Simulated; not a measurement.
# C7H7NO2: geometry at several levels, part 2 of 3

Wanted for C7H7NO2: geometry at several levels.

Gaussian bases. Earlier steps stand in the parts before.

### Step 4. Relaxation, HF/6-31G*

input.yaml

```yaml
crystal:
  periodic: [false, false, false]
  atoms:
    - { symbol: C, position_ang: [-3.23980339, -0.49484589, 0.12936435] }
    - { symbol: C, position_ang: [-1.87203207, 0.13897338, 0.119729] }
    - { symbol: C, position_ang: [-1.7086166, 1.52729285, 0.31763358] }
    - { symbol: C, position_ang: [-0.43589445, 2.11940651, 0.34003978] }
    - { symbol: C, position_ang: [0.71214993, 1.33734568, 0.16205157] }
    - { symbol: C, position_ang: [0.54276313, -0.03796409, -0.0373646] }
    - { symbol: "N", position_ang: [1.74748296, -0.88575042, -0.23509852] }
    - { symbol: O, position_ang: [2.84349775, -0.3270788, -0.20403248] }
    - { symbol: O, position_ang: [1.57062731, -2.09024429, -0.41616088] }
    - { symbol: C, position_ang: [-0.71782144, -0.64492397, -0.06254834] }
    - { symbol: H, position_ang: [-3.52397111, -0.80419392, 1.15823288] }
    - { symbol: H, position_ang: [-4.01803493, 0.2078303, -0.22745196] }
    - { symbol: H, position_ang: [-3.27300518, -1.40265273, -0.50388488] }
    - { symbol: H, position_ang: [-2.60140661, 2.15767732, 0.45468566] }
    - { symbol: H, position_ang: [-0.33857156, 3.20452383, 0.49422497] }
    - { symbol: H, position_ang: [1.72618927, 1.75766312, 0.16866134] }
    - { symbol: H, position_ang: [-0.77500299, -1.72964887, -0.22844144] }
basis:
  gaussian: { orbitals: "6-31G*" }
hamiltonian:
  xc: hf
relax:
  f_tol: 0.004
  max_steps: 150
```

The run is started by

```console
> dft run input.yaml --threads 4 --pin off --max-ram 10240MiB --backend cpu --events-out ev --progress --plain --runs-dir out
```

The program printed:

```text
Warning: RAYON_NUM_THREADS=4 ignored (pool sized by the plan → 4); use --threads N
The last accepted step is kept in <dir> (removed where the run ends without a failure and the disk answers)
Engine: dft, x86_64-unknown-linux-gnu
Functional definition: HF
  exchange = exact_x
  correlation = 0
1828 factors; integrals over basis functions are off by at most 4.3e-4 eV
mean field evaluation 1: about -12869.1540 eV, gradient 5.7e1 eV
mean field evaluation 2: about -12869.3429 eV, gradient 5.7e1 eV
mean field evaluation 4: about -12876.3415 eV, gradient 6.5e0 eV
mean field evaluation 8: about -12876.4795 eV, gradient 4.9e-1 eV
mean field -12876.48072613 eV, -473.2019386933 hartree, gradient 1.9e-5 eV, S^2 0.000000; 0 other end points of the search recorded, 0 dependent functions left out
the calculation of the forces begins
reference -12876.48072613 eV, -473.2019386933 hartree; 36, 36 occupied and 128, 128 virtual orbitals, 1828 factors
relax step   1: F+E_penalty+E_count = -12876.48072613 eV  Δ(F+E_penalty+E_count) = +0.000e0 eV  max|allowed force component| = 3.216e0 eV/Å  Δτ_max = 0.0000 Å  (42 SCF iters, accepted)
these checks for a lower state are left out or cut short: starts, cluster_reference, orbital_swaps, neighbouring_geometries, increment
1828 factors; integrals over basis functions are off by at most 4.0e-4 eV
mean field evaluation 16: about -12876.7602 eV, gradient 6.2e-1 eV
mean field -12876.76107233 eV, -473.2122412261 hartree, gradient 3.4e-5 eV, S^2 0.000000; 0 other end points of the search recorded, 0 dependent functions left out
the calculation of the forces begins
reference -12876.76107233 eV, -473.2122412261 hartree; 36, 36 occupied and 128, 128 virtual orbitals, 1828 factors
relax step   2: F+E_penalty+E_count = -12876.76107233 eV  Δ(F+E_penalty+E_count) = -2.803e-1 eV  max|allowed force component| = 5.368e-1 eV/Å  Δτ_max = 0.0530 Å  (39 SCF iters, accepted)
these checks for a lower state are left out or cut short: starts, cluster_reference, orbital_swaps, neighbouring_geometries, increment
1828 factors; integrals over basis functions are off by at most 3.9e-4 eV
mean field -12876.77110442 eV, -473.2126098986 hartree, gradient 3.1e-5 eV, S^2 0.000000; 0 other end points of the search recorded, 0 dependent functions left out
the calculation of the forces begins
reference -12876.77110442 eV, -473.2126098986 hartree; 36, 36 occupied and 128, 128 virtual orbitals, 1828 factors
relax step   3: F+E_penalty+E_count = -12876.77110442 eV  Δ(F+E_penalty+E_count) = -1.003e-2 eV  max|allowed force component| = 7.466e-2 eV/Å  Δτ_max = 0.0109 Å  (40 SCF iters, accepted)
[... from here on, the SCF cycles and remarks between the steps are left out ...]
relax step   4: F+E_penalty+E_count = -12876.77112836 eV  Δ(F+E_penalty+E_count) = -2.394e-5 eV  max|allowed force component| = 7.326e-2 eV/Å  Δτ_max = 0.0040 Å  (30 SCF iters, accepted)
relax step   5: F+E_penalty+E_count = -12876.77091725 eV  Δ(F+E_penalty+E_count) = +2.111e-4 eV  max|allowed force component| = 1.455e-1 eV/Å  Δτ_max = 0.0043 Å  (40 SCF iters, rejected (line search))
relax step   6: F+E_penalty+E_count = -12876.77135616 eV  Δ(F+E_penalty+E_count) = -2.278e-4 eV  max|allowed force component| = 1.931e-2 eV/Å  Δτ_max = 0.0021 Å  (32 SCF iters, accepted)
relax step   7: F+E_penalty+E_count = -12876.77139833 eV  Δ(F+E_penalty+E_count) = -4.217e-5 eV  max|allowed force component| = 5.380e-3 eV/Å  Δτ_max = 0.0085 Å  (31 SCF iters, accepted)
relax step   8: F+E_penalty+E_count = -12876.77141667 eV  Δ(F+E_penalty+E_count) = -1.834e-5 eV  max|allowed force component| = 8.091e-3 eV/Å  Δτ_max = 0.0079 Å  (31 SCF iters, accepted)
relax step   9: F+E_penalty+E_count = -12876.77144207 eV  Δ(F+E_penalty+E_count) = -2.541e-5 eV  max|allowed force component| = 1.237e-2 eV/Å  Δτ_max = 0.0142 Å  (31 SCF iters, accepted)
relax step  10: F+E_penalty+E_count = -12876.77146652 eV  Δ(F+E_penalty+E_count) = -2.445e-5 eV  max|allowed force component| = 2.812e-2 eV/Å  Δτ_max = 0.0299 Å  (39 SCF iters, accepted)
relax step  11: F+E_penalty+E_count = -12876.77148666 eV  Δ(F+E_penalty+E_count) = -2.014e-5 eV  max|allowed force component| = 2.949e-2 eV/Å  Δτ_max = 0.0022 Å  (31 SCF iters, accepted)
relax step  12: F+E_penalty+E_count = -12876.77154969 eV  Δ(F+E_penalty+E_count) = -6.304e-5 eV  max|allowed force component| = 1.112e-2 eV/Å  Δτ_max = 0.0097 Å  (32 SCF iters, accepted)
relax step  13: F+E_penalty+E_count = -12876.77159477 eV  Δ(F+E_penalty+E_count) = -4.507e-5 eV  max|allowed force component| = 9.380e-3 eV/Å  Δτ_max = 0.0177 Å  (40 SCF iters, accepted)
relax step  14: F+E_penalty+E_count = -12876.77158025 eV  Δ(F+E_penalty+E_count) = +1.452e-5 eV  max|allowed force component| = 5.247e-2 eV/Å  Δτ_max = 0.0411 Å  (40 SCF iters, rejected (line search))
relax step  15: F+E_penalty+E_count = -12876.77164312 eV  Δ(F+E_penalty+E_count) = -4.836e-5 eV  max|allowed force component| = 1.605e-2 eV/Å  Δτ_max = 0.0201 Å  (40 SCF iters, accepted)
relax step  16: F+E_penalty+E_count = -12876.77163226 eV  Δ(F+E_penalty+E_count) = +1.086e-5 eV  max|allowed force component| = 4.802e-2 eV/Å  Δτ_max = 0.0356 Å  (39 SCF iters, rejected (line search))
relax step  17: F+E_penalty+E_count = -12876.77167820 eV  Δ(F+E_penalty+E_count) = -3.507e-5 eV  max|allowed force component| = 1.454e-2 eV/Å  Δτ_max = 0.0175 Å  (40 SCF iters, accepted)
relax step  18: F+E_penalty+E_count = -12876.77118693 eV  Δ(F+E_penalty+E_count) = +4.913e-4 eV  max|allowed force component| = 1.387e-1 eV/Å  Δτ_max = 0.0489 Å  (40 SCF iters, rejected (line search))
relax step  19: F+E_penalty+E_count = -12876.77169980 eV  Δ(F+E_penalty+E_count) = -2.161e-5 eV  max|allowed force component| = 2.555e-2 eV/Å  Δτ_max = 0.0237 Å  (40 SCF iters, accepted)
relax step  20: F+E_penalty+E_count = -12876.77173385 eV  Δ(F+E_penalty+E_count) = -3.405e-5 eV  max|allowed force component| = 3.390e-2 eV/Å  Δτ_max = 0.0184 Å  (40 SCF iters, accepted)
relax step  21: F+E_penalty+E_count = -12876.77175716 eV  Δ(F+E_penalty+E_count) = -2.331e-5 eV  max|allowed force component| = 2.494e-2 eV/Å  Δτ_max = 0.0037 Å  (30 SCF iters, accepted)
relax step  22: F+E_penalty+E_count = -12876.77178253 eV  Δ(F+E_penalty+E_count) = -2.537e-5 eV  max|allowed force component| = 1.515e-2 eV/Å  Δτ_max = 0.0026 Å  (29 SCF iters, accepted)
relax step  23: F+E_penalty+E_count = -12876.77182048 eV  Δ(F+E_penalty+E_count) = -3.794e-5 eV  max|allowed force component| = 8.605e-3 eV/Å  Δτ_max = 0.0132 Å  (31 SCF iters, accepted)
relax step  24: F+E_penalty+E_count = -12876.77186367 eV  Δ(F+E_penalty+E_count) = -4.319e-5 eV  max|allowed force component| = 2.387e-2 eV/Å  Δτ_max = 0.0353 Å  (39 SCF iters, accepted)
relax step  25: F+E_penalty+E_count = -12876.77185925 eV  Δ(F+E_penalty+E_count) = +4.421e-6 eV  max|allowed force component| = 3.330e-2 eV/Å  Δτ_max = 0.0224 Å  (39 SCF iters, rejected (line search))
relax step  26: F+E_penalty+E_count = -12876.77189822 eV  Δ(F+E_penalty+E_count) = -3.455e-5 eV  max|allowed force component| = 1.655e-2 eV/Å  Δτ_max = 0.0110 Å  (31 SCF iters, accepted)
relax step  27: F+E_penalty+E_count = -12876.77193568 eV  Δ(F+E_penalty+E_count) = -3.746e-5 eV  max|allowed force component| = 1.557e-2 eV/Å  Δτ_max = 0.0226 Å  (40 SCF iters, accepted)
relax step  28: F+E_penalty+E_count = -12876.77184477 eV  Δ(F+E_penalty+E_count) = +9.091e-5 eV  max|allowed force component| = 6.124e-2 eV/Å  Δτ_max = 0.0501 Å  (39 SCF iters, rejected (line search))
relax step  29: F+E_penalty+E_count = -12876.77198140 eV  Δ(F+E_penalty+E_count) = -4.571e-5 eV  max|allowed force component| = 1.732e-2 eV/Å  Δτ_max = 0.0245 Å  (40 SCF iters, accepted)
relax step  30: F+E_penalty+E_count = -12876.77196090 eV  Δ(F+E_penalty+E_count) = +2.049e-5 eV  max|allowed force component| = 3.750e-2 eV/Å  Δτ_max = 0.0309 Å  (40 SCF iters, rejected (line search))
relax step  31: F+E_penalty+E_count = -12876.77200987 eV  Δ(F+E_penalty+E_count) = -2.847e-5 eV  max|allowed force component| = 1.281e-2 eV/Å  Δτ_max = 0.0151 Å  (40 SCF iters, accepted)
relax step  32: F+E_penalty+E_count = -12876.77198545 eV  Δ(F+E_penalty+E_count) = +2.441e-5 eV  max|allowed force component| = 4.055e-2 eV/Å  Δτ_max = 0.0299 Å  (39 SCF iters, rejected (line search))
relax step  33: F+E_penalty+E_count = -12876.77203096 eV  Δ(F+E_penalty+E_count) = -2.109e-5 eV  max|allowed force component| = 1.621e-2 eV/Å  Δτ_max = 0.0147 Å  (31 SCF iters, accepted)
relax step  34: F+E_penalty+E_count = -12876.77204014 eV  Δ(F+E_penalty+E_count) = -9.185e-6 eV  max|allowed force component| = 2.616e-2 eV/Å  Δτ_max = 0.0171 Å  (40 SCF iters, accepted)
relax step  35: F+E_penalty+E_count = -12876.77205133 eV  Δ(F+E_penalty+E_count) = -1.119e-5 eV  max|allowed force component| = 2.158e-2 eV/Å  Δτ_max = 0.0014 Å  (27 SCF iters, accepted)
relax step  36: F+E_penalty+E_count = -12876.77206918 eV  Δ(F+E_penalty+E_count) = -1.785e-5 eV  max|allowed force component| = 9.584e-3 eV/Å  Δτ_max = 0.0008 Å  (27 SCF iters, accepted)
relax step  37: F+E_penalty+E_count = -12876.77206900 eV  Δ(F+E_penalty+E_count) = +1.815e-7 eV  max|allowed force component| = 1.078e-2 eV/Å  Δτ_max = 0.0001 Å  (24 SCF iters, rejected (line search))
relax step  38: F+E_penalty+E_count = -12876.77207082 eV  Δ(F+E_penalty+E_count) = -1.635e-6 eV  max|allowed force component| = 7.668e-3 eV/Å  Δτ_max = 0.0000 Å  (25 SCF iters, accepted)
relax step  39: F+E_penalty+E_count = -12876.77207260 eV  Δ(F+E_penalty+E_count) = -1.780e-6 eV  max|allowed force component| = 1.530e-2 eV/Å  Δτ_max = 0.0027 Å  (31 SCF iters, accepted)
relax step  40: F+E_penalty+E_count = -12876.77208321 eV  Δ(F+E_penalty+E_count) = -1.061e-5 eV  max|allowed force component| = 8.175e-4 eV/Å  Δτ_max = 0.0040 Å  (30 SCF iters, accepted)
relax step  41: F+E_penalty+E_count = -12876.77209171 eV  Δ(F+E_penalty+E_count) = -8.497e-6 eV  max|allowed force component| = 5.653e-3 eV/Å  Δτ_max = 0.0078 Å  (30 SCF iters, accepted)
relax step  42: F+E_penalty+E_count = -12876.77207885 eV  Δ(F+E_penalty+E_count) = +1.286e-5 eV  max|allowed force component| = 3.098e-2 eV/Å  Δτ_max = 0.0472 Å  (39 SCF iters, rejected (line search))
relax step  43: F+E_penalty+E_count = -12876.77211553 eV  Δ(F+E_penalty+E_count) = -2.382e-5 eV  max|allowed force component| = 6.925e-3 eV/Å  Δτ_max = 0.0229 Å  (40 SCF iters, accepted)
relax step  44: F+E_penalty+E_count = -12876.77193893 eV  Δ(F+E_penalty+E_count) = +1.766e-4 eV  max|allowed force component| = 6.331e-2 eV/Å  Δτ_max = 0.0494 Å  (39 SCF iters, rejected (line search))
relax step  45: F+E_penalty+E_count = -12876.77211870 eV  Δ(F+E_penalty+E_count) = -3.173e-6 eV  max|allowed force component| = 1.835e-2 eV/Å  Δτ_max = 0.0143 Å  (31 SCF iters, accepted)
relax step  46: F+E_penalty+E_count = -12876.77209104 eV  Δ(F+E_penalty+E_count) = +2.767e-5 eV  max|allowed force component| = 3.172e-2 eV/Å  Δτ_max = 0.0230 Å  (39 SCF iters, rejected (line search))
relax step  47: F+E_penalty+E_count = -12876.77212951 eV  Δ(F+E_penalty+E_count) = -1.081e-5 eV  max|allowed force component| = 1.269e-2 eV/Å  Δτ_max = 0.0098 Å  (30 SCF iters, accepted)
relax step  48: F+E_penalty+E_count = -12876.77213573 eV  Δ(F+E_penalty+E_count) = -6.216e-6 eV  max|allowed force component| = 1.156e-2 eV/Å  Δτ_max = 0.0013 Å  (27 SCF iters, accepted)
relax step  49: F+E_penalty+E_count = -12876.77214047 eV  Δ(F+E_penalty+E_count) = -4.743e-6 eV  max|allowed force component| = 1.027e-2 eV/Å  Δτ_max = 0.0032 Å  (29 SCF iters, accepted)
relax step  50: F+E_penalty+E_count = -12876.77215495 eV  Δ(F+E_penalty+E_count) = -1.448e-5 eV  max|allowed force component| = 7.997e-3 eV/Å  Δτ_max = 0.0166 Å  (40 SCF iters, accepted)
relax step  51: F+E_penalty+E_count = -12876.77216303 eV  Δ(F+E_penalty+E_count) = -8.074e-6 eV  max|allowed force component| = 8.197e-3 eV/Å  Δτ_max = 0.0154 Å  (40 SCF iters, accepted)
relax step  52: F+E_penalty+E_count = -12876.77216930 eV  Δ(F+E_penalty+E_count) = -6.273e-6 eV  max|allowed force component| = 8.364e-3 eV/Å  Δτ_max = 0.0108 Å  (30 SCF iters, accepted)
relax step  53: F+E_penalty+E_count = -12876.77217326 eV  Δ(F+E_penalty+E_count) = -3.965e-6 eV  max|allowed force component| = 1.336e-2 eV/Å  Δτ_max = 0.0172 Å  (40 SCF iters, accepted)
relax step  54: F+E_penalty+E_count = -12876.77206476 eV  Δ(F+E_penalty+E_count) = +1.085e-4 eV  max|allowed force component| = 4.433e-2 eV/Å  Δτ_max = 0.0401 Å  (39 SCF iters, rejected (line search))
relax step  55: F+E_penalty+E_count = -12876.77215371 eV  Δ(F+E_penalty+E_count) = +1.956e-5 eV  max|allowed force component| = 2.470e-2 eV/Å  Δτ_max = 0.0066 Å  (31 SCF iters, rejected (line search))
relax step  56: F+E_penalty+E_count = -12876.77218186 eV  Δ(F+E_penalty+E_count) = -8.591e-6 eV  max|allowed force component| = 5.564e-3 eV/Å  Δτ_max = 0.0032 Å  (30 SCF iters, accepted)
relax step  57: F+E_penalty+E_count = -12876.77218430 eV  Δ(F+E_penalty+E_count) = -2.444e-6 eV  max|allowed force component| = 3.338e-3 eV/Å  Δτ_max = 0.0053 Å  (29 SCF iters, accepted)
relax step  58: F+E_penalty+E_count = -12876.77218635 eV  Δ(F+E_penalty+E_count) = -2.053e-6 eV  max|allowed force component| = 4.200e-3 eV/Å  Δτ_max = 0.0078 Å  (30 SCF iters, accepted)
relax step  59: F+E_penalty+E_count = -12876.77218787 eV  Δ(F+E_penalty+E_count) = -1.519e-6 eV  max|allowed force component| = 4.123e-3 eV/Å  Δτ_max = 0.0068 Å  (28 SCF iters, accepted)
relax step  60: F+E_penalty+E_count = -12876.77218952 eV  Δ(F+E_penalty+E_count) = -1.647e-6 eV  max|allowed force component| = 5.354e-3 eV/Å  Δτ_max = 0.0065 Å  (31 SCF iters, accepted)
relax step  61: F+E_penalty+E_count = -12876.77219076 eV  Δ(F+E_penalty+E_count) = -1.239e-6 eV  max|allowed force component| = 4.383e-3 eV/Å  Δτ_max = 0.0067 Å  (30 SCF iters, accepted)
relax step  62: F+E_penalty+E_count = -12876.77218911 eV  Δ(F+E_penalty+E_count) = +1.648e-6 eV  max|allowed force component| = 6.476e-3 eV/Å  Δτ_max = 0.0093 Å  (30 SCF iters, rejected (line search))
relax step  63: F+E_penalty+E_count = -12876.77218761 eV  Δ(F+E_penalty+E_count) = +3.151e-6 eV  max|allowed force component| = 1.269e-2 eV/Å  Δτ_max = 0.0046 Å  (31 SCF iters, rejected (line search))
these checks for a lower state are left out or cut short: starts, cluster_reference, orbital_swaps, neighbouring_geometries, increment
1828 factors; integrals over basis functions are off by at most 3.9e-4 eV
mean field -12876.77219145 eV, -473.2126498460 hartree, gradient 6.0e-5 eV, S^2 0.000000; 0 other end points of the search recorded, 0 dependent functions left out
the calculation of the forces begins
reference -12876.77219145 eV, -473.2126498460 hartree; 36, 36 occupied and 128, 128 virtual orbitals, 1828 factors
relax step  64: F+E_penalty+E_count = -12876.77219145 eV  Δ(F+E_penalty+E_count) = -6.892e-7 eV  max|allowed force component| = 2.928e-3 eV/Å  Δτ_max = 0.0023 Å  (27 SCF iters, accepted)
1828 factors; integrals over basis functions are off by at most 3.9e-4 eV
mean field evaluation 416: about -12876.7673 eV, gradient 4.5e-1 eV
mean field -12876.77219145 eV, -473.2126498460 hartree, gradient 6.0e-5 eV, S^2 0.000000; 1 other end points of the search recorded, 0 dependent functions left out
the calculation of the forces begins
reference -12876.77219145 eV, -473.2126498460 hartree; 36, 36 occupied and 128, 128 virtual orbitals, 1828 factors
Total energy: -12876.77219145 eV, -473.2126498460 hartree
Atom 0 at    -3.223652    -0.489333     0.124124 Å, force    -0.001516    -0.000424     0.000322 eV/Å
Atom 1 at    -1.845891     0.131201     0.139744 Å, force    -0.000005    -0.000441    -0.000187 eV/Å
Atom 2 at    -1.684992     1.494280     0.380427 Å, force     0.000331     0.000280     0.000251 eV/Å
Atom 3 at    -0.432701     2.081323     0.399879 Å, force    -0.000261     0.000172     0.000203 eV/Å
Atom 4 at     0.700688     1.317101     0.177748 Å, force     0.000842    -0.001117     0.000028 eV/Å
Atom 5 at     0.533514    -0.031591    -0.059905 Å, force    -0.002506     0.002512     0.000177 eV/Å
Atom 6 at     1.714459    -0.855897    -0.296746 Å, force     0.002928    -0.002158     0.000161 eV/Å
Atom 7 at     2.780142    -0.318229    -0.272953 Å, force    -0.001306    -0.000039    -0.000174 eV/Å
Atom 8 at     1.548371    -2.020529    -0.500686 Å, force    -0.000298     0.001254     0.000011 eV/Å
Atom 9 at    -0.713322    -0.634333    -0.082654 Å, force    -0.000460    -0.000626    -0.000277 eV/Å
Atom 10 at    -3.718023    -0.363706     1.082327 Å, force     0.000969    -0.000138    -0.001568 eV/Å
Atom 11 at    -3.850610    -0.026631    -0.631516 Å, force     0.000997    -0.000704     0.000989 eV/Å
Atom 12 at    -3.174266    -1.550211    -0.088227 Å, force     0.000035     0.001577     0.000262 eV/Å
Atom 13 at    -2.554757     2.103641     0.555000 Å, force    -0.000194    -0.000050    -0.000029 eV/Å
Atom 14 at    -0.335298     3.134655     0.587791 Å, force    -0.000114     0.000029    -0.000151 eV/Å
Atom 15 at     1.680865     1.747880     0.187581 Å, force     0.000362     0.000234    -0.000077 eV/Å
Atom 16 at    -0.785977    -1.686209    -0.272293 Å, force     0.000197    -0.000362     0.000059 eV/Å
Dipole moment:    -0.936447     0.568313     0.172177 e Å
```

Wall time 11 min (4 threads of Intel Xeon at 2.50GHz (Skylake/Cascade Lake), shared host); peak memory 0.55 GiB.

The steps of the relaxation:

| step | E - E(step 1) (eV) | largest force component (eV/Å) |
| --- | --- | --- |
| 1 | 0.0000 | 3.2155 |
| 2 | -0.2803 | 0.5368 |
| 3 | -0.2904 | 0.0747 |
| 4 | -0.2904 | 0.0733 |
| 5 | -0.2902 | 0.1455 |
| 6 | -0.2906 | 0.0193 |
| 7 | -0.2907 | 0.0054 |
| 8 | -0.2907 | 0.0081 |
| 9 | -0.2907 | 0.0124 |
| 10 | -0.2907 | 0.0281 |
| 11 | -0.2908 | 0.0295 |
| 12 | -0.2908 | 0.0111 |
| 13 | -0.2909 | 0.0094 |
| 14 | -0.2909 | 0.0525 |
| 15 | -0.2909 | 0.0160 |
| 16 | -0.2909 | 0.0480 |
| 17 | -0.2910 | 0.0145 |
| 18 | -0.2905 | 0.1387 |
| 19 | -0.2910 | 0.0255 |
| 20 | -0.2910 | 0.0339 |
| 21 | -0.2910 | 0.0249 |
| 22 | -0.2911 | 0.0151 |
| 23 | -0.2911 | 0.0086 |
| 24 | -0.2911 | 0.0239 |
| 25 | -0.2911 | 0.0333 |
| 26 | -0.2912 | 0.0166 |
| 27 | -0.2912 | 0.0156 |
| 28 | -0.2911 | 0.0612 |
| 29 | -0.2913 | 0.0173 |
| 30 | -0.2912 | 0.0375 |
| 31 | -0.2913 | 0.0128 |
| 32 | -0.2913 | 0.0405 |
| 33 | -0.2913 | 0.0162 |
| 34 | -0.2913 | 0.0262 |
| 35 | -0.2913 | 0.0216 |
| 36 | -0.2913 | 0.0096 |
| 37 | -0.2913 | 0.0108 |
| 38 | -0.2913 | 0.0077 |
| 39 | -0.2913 | 0.0153 |
| 40 | -0.2914 | 0.0008 |
| 41 | -0.2914 | 0.0057 |
| 42 | -0.2914 | 0.0310 |
| 43 | -0.2914 | 0.0069 |
| 44 | -0.2912 | 0.0633 |
| 45 | -0.2914 | 0.0183 |
| 46 | -0.2914 | 0.0317 |
| 47 | -0.2914 | 0.0127 |
| 48 | -0.2914 | 0.0116 |
| 49 | -0.2914 | 0.0103 |
| 50 | -0.2914 | 0.0080 |
| 51 | -0.2914 | 0.0082 |
| 52 | -0.2914 | 0.0084 |
| 53 | -0.2914 | 0.0134 |
| 54 | -0.2913 | 0.0443 |
| 55 | -0.2914 | 0.0247 |
| 56 | -0.2915 | 0.0056 |
| 57 | -0.2915 | 0.0033 |
| 58 | -0.2915 | 0.0042 |
| 59 | -0.2915 | 0.0041 |
| 60 | -0.2915 | 0.0054 |
| 61 | -0.2915 | 0.0044 |
| 62 | -0.2915 | 0.0065 |
| 63 | -0.2915 | 0.0127 |
| 64 | -0.2915 | 0.0029 |

Step 1 is the start. Steps 5, 14, 16, 18, 25, 28, 30, 32 and more were tried and not accepted.

Before: Bond lengths (14 of 17 bonds, heavy atoms first): C1–C2 1.508 Å, C2–C3 1.412 Å, C3–C4 1.404 Å, C4–C5 1.400 Å, C5–C6 1.400 Å, C6–N7 1.486 Å, N7–O8 1.231 Å, N7–O9 1.231 Å, C2–C10 1.407 Å, C6–C10 1.399 Å, C1–H11 1.111 Å, C1–H12 1.108 Å, C1–H13 1.107 Å, C3–H14 1.101 Å. Angles (14 of 27 angles, heavy atoms first): C1–C2–C3 121.2°, C1–C2–C10 120.7°, C3–C2–C10 118.1°, C2–C3–C4 121.5°, C3–C4–C5 120.4°, C4–C5–C6 117.9°, C5–C6–N7 118.8°, C5–C6–C10 122.5°, N7–C6–C10 118.7°, C6–N7–O8 117.4°, C6–N7–O9 117.5°, O8–N7–O9 125.2°, C2–C10–C6 119.7°, C2–C1–H11 110.8°.

After: Bond lengths (14 of 17 bonds, heavy atoms first): C1–C2 1.511 Å, C2–C3 1.393 Å, C3–C4 1.383 Å, C4–C5 1.385 Å, C5–C6 1.380 Å, C6–N7 1.460 Å, N7–O8 1.194 Å, N7–O9 1.194 Å, C2–C10 1.385 Å, C6–C10 1.385 Å, C1–H11 1.086 Å, C1–H12 1.085 Å, C1–H13 1.083 Å, C3–H14 1.076 Å. Angles (14 of 27 angles, heavy atoms first): C1–C2–C3 120.6°, C1–C2–C10 121.1°, C3–C2–C10 118.3°, C2–C3–C4 121.5°, C3–C4–C5 120.3°, C4–C5–C6 117.9°, C5–C6–N7 118.8°, C5–C6–C10 122.5°, N7–C6–C10 118.7°, C6–N7–O8 117.7°, C6–N7–O9 117.8°, O8–N7–O9 124.5°, C2–C10–C6 119.5°, C2–C1–H11 111.0°.

(Part 2 of 3 ends here.)
